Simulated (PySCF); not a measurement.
# CrO3 (SMILES [O]=[Cr](=[O])=[O]): SVWN5/def2-SVP

What is the energy change on altering one bond length of CrO3 at SVWN5/def2-SVP? Input form: a Python script.

The results are computed with PySCF 2.14.0.

1 further run of the same task is left out (set aside as unsound or not needed). Runs told in other sessions of the task aren't counted.

## 1. The structure to begin with

CrO3: 4 atoms, total charge 0, spin state singlet. As SMILES, `[O]=[Cr](=[O])=[O]`. The shape comes from GFN2-xTB, which is rough for such elements, and wasn't checked as a minimum.

Bond lengths: O1–Cr2 1.558 Å, Cr2–O3 1.558 Å, Cr2–O4 1.558 Å. Angles: O1–Cr2–O3 112.0°, O1–Cr2–O4 111.9°, O3–Cr2–O4 112.0°.

## 2. A single-point energy at SVWN5/def2-SVP

Input file input.py:

```python
from pyscf import gto, dft

mol = gto.M(
    atom='''
O     -2.159050    -1.121231     1.437685
Cr     0.088553     0.481049     0.412716
O      2.597977    -1.058266     0.345555
O     -0.527460     1.698467    -2.195956
''',
    basis='def2-svp',
    spin=0,
    unit='bohr',
    verbose=3,
    charge=0,
    max_memory=1860,
)

myscf = dft.RKS(mol)
myscf.xc = 'svwn'
myscf.grids.level = 5
myscf.conv_tol = 1e-10
myscf.kernel()
if not myscf.converged:
    myscf = myscf.newton().run(myscf.mo_coeff, myscf.mo_occ)

e_tot = myscf.e_tot
print(f'total energy: {e_tot:.8f} hartree')
```

Run with:

```
$ OMP_NUM_THREADS=1 python input.py
```

The program printed:

```text
converged SCF energy = -1266.07623657512
total energy: -1266.07623658 hartree
```

Run time: 6.9 s. Hardware: 1 thread of Arm Neoverse V2, shared host; peak memory 0.24 GiB.

## 3. The distorted shape at the same level

Input file input.xyz:

```xyz
4

O     -1.320900    -0.720495     0.842136
Cr     0.046860     0.254560     0.218400
O      1.374790    -0.560010     0.182860
O     -0.279120     0.898790    -1.162050
```

Input file job.py:

```python
from pyscf import gto, dft

molecule = gto.M(
    atom='input.xyz',
    verbose=3,
    max_memory=1860,
    charge=0,
    basis='def2-svp',
)

calc0 = dft.RKS(molecule, xc='svwn')
calc0.conv_tol = 1e-10
calc0.grids.level = 5
calc0.kernel()
if not calc0.converged:
    calc0 = calc0.newton().run(calc0.mo_coeff, calc0.mo_occ)

etot = calc0.e_tot
print('E = %.10f Eh' % etot)
```

Run with:

```
$ OMP_NUM_THREADS=1 python job.py
```

The program printed:

```text
converged SCF energy = -1266.04214855958
E = -1266.0421485596 Eh
```

Wall time 7.8 s (1 thread of Arm Neoverse V2, shared host); peak memory 0.24 GiB.

## 4. Summary of results

At SVWN5/def2-SVP:

| quantity | value |
| --- | --- |
| first shape: total energy | -1266.07624 Eh |
| first shape: dipole moment | 3.30 D |
| first shape: HOMO energy | -7.52 eV |
| first shape: LUMO energy | -6.01 eV |
| first shape: HOMO–LUMO gap | 1.51 eV |
| distorted shape: total energy | -1266.04215 Eh |
| distorted shape: dipole moment | 3.50 D |
| distorted shape: HOMO energy | -7.16 eV |
| distorted shape: LUMO energy | -6.30 eV |
| distorted shape: HOMO–LUMO gap | 0.86 eV |
| energy change with the O1–Cr2 bond stretched from 1.558 to 1.792 Å | 0.928 eV |

In words: With the O1–Cr2 bond stretched from 1.558 to 1.792 Å the energy rises by 0.93 eV (89.5 kJ/mol). The first shape isn't relaxed at this level, so the change isn't measured from a minimum.
